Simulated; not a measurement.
Debugging a single point in a Gaussian basis of CH₈BNSi, SMILES C[SiH2]BN (Python API).

`energy.py`:
```python
from dataclasses import dataclass
import json

import dft
from ase import Atoms


@dataclass
class Options:
    basis: str = "def2-SVPD"
    functional: str = "pbe"


opts = Options()

atoms = Atoms(["C", "Si", "B", "N", "H", "H", "H", "H", "H", "H", "H", "H"], positions=[
    [-1.3415, 1.2767, -0.0772],
    [-0.1679, 0.3163, 0.8981],
    [1.114, -0.4598, -0.3141],
    [1.379, -1.9616, -0.3804],
    [-1.901, 0.6558, -0.8373],
    [-2.1395, 1.7833, 0.5953],
    [-0.8298, 2.1322, -0.626],
    [-0.8341, -0.735, 1.6079],
    [0.52, 1.209, 1.9091],
    [1.8274, 0.2463, -0.9386],
    [2.0258, -2.171, -1.0749],
    [0.4246, -2.3473, -0.7277],
])
geometry = dft.Crystal.molecule_from_ase(atoms)

setup = geometry.calculation().basis(gaussian=opts.basis).functional(opts.functional)
res = setup.run(threads=1)
rep = res.report

print(f"E = {rep['free_energy_ev']:.6f} eV = {rep['free_energy_ev'] / 27.211386246:.7f} Ha")
print("converged:", rep["converged"], " doubts:", rep["published_state_doubts"] or "none")

state = rep["mean_field"]["state"]
print(f"mean field: {state['energy']['hartree']:.7f} Ha, <S^2> = {abs(state['spin_squared']):.4f}, stability: {state.get('stability', {}).get('kind')}")
with open("ch8bnsi.json", "w") as handle:
    json.dump({k: rep[k] for k in ("energy", "reference_energy_ev", "n_occupied", "n_virtual")}, handle, indent=1)
```

Output of `python energy.py`:
```text
E = -11197.607489 eV = -411.5044852 Ha
converged: True  doubts: none
mean field: -411.5044852 Ha, <S^2> = 0.0000, stability: minimum
Traceback (most recent call last):
  File "energy.py", line 42, in <module>
    json.dump({k: rep[k] for k in ("energy", "reference_energy_ev", "n_occupied", "n_virtual")}, handle, indent=1)
                  ~~~^^^
KeyError: 'energy'
```

What is wrong, and how is it mended?

The fault: the report has no such key (the free energy stands under free_energy_ev). Mended:

```diff
--- before
+++ after
@@ -41,3 +41,3 @@
 with open("ch8bnsi.json", "w") as handle:
-    json.dump({k: rep[k] for k in ("energy", "reference_energy_ev", "n_occupied", "n_virtual")}, handle, indent=1)
+    json.dump({k: rep[k] for k in ("free_energy_ev", "reference_energy_ev", "n_occupied", "n_virtual")}, handle, indent=1)
```

With that change:

```console
$ python energy.py
E = -11197.607489 eV = -411.5044852 Ha
converged: True  doubts: none
mean field: -411.5044852 Ha, <S^2> = 0.0000, stability: minimum
```

`ch8bnsi.json`, as written:
```json
{
 "free_energy_ev": -11197.607488703952,
 "reference_energy_ev": -11197.607488703952,
 "n_occupied": [
  20,
  20
 ],
 "n_virtual": [
  128,
  128
 ]
}
```

Reading the output:
- Total energies depend on the basis set; only differences at equal settings carry meaning.
- The geometry is a force-field or estimated start, not a minimum of this method, and the basis set is short of its limit.
- Finished in 4.1 s on 1 thread of Arm Neoverse V2 (shared host), peak memory 0.24 GiB.

(Lines on the test bed's own set-up are left out of the output.)
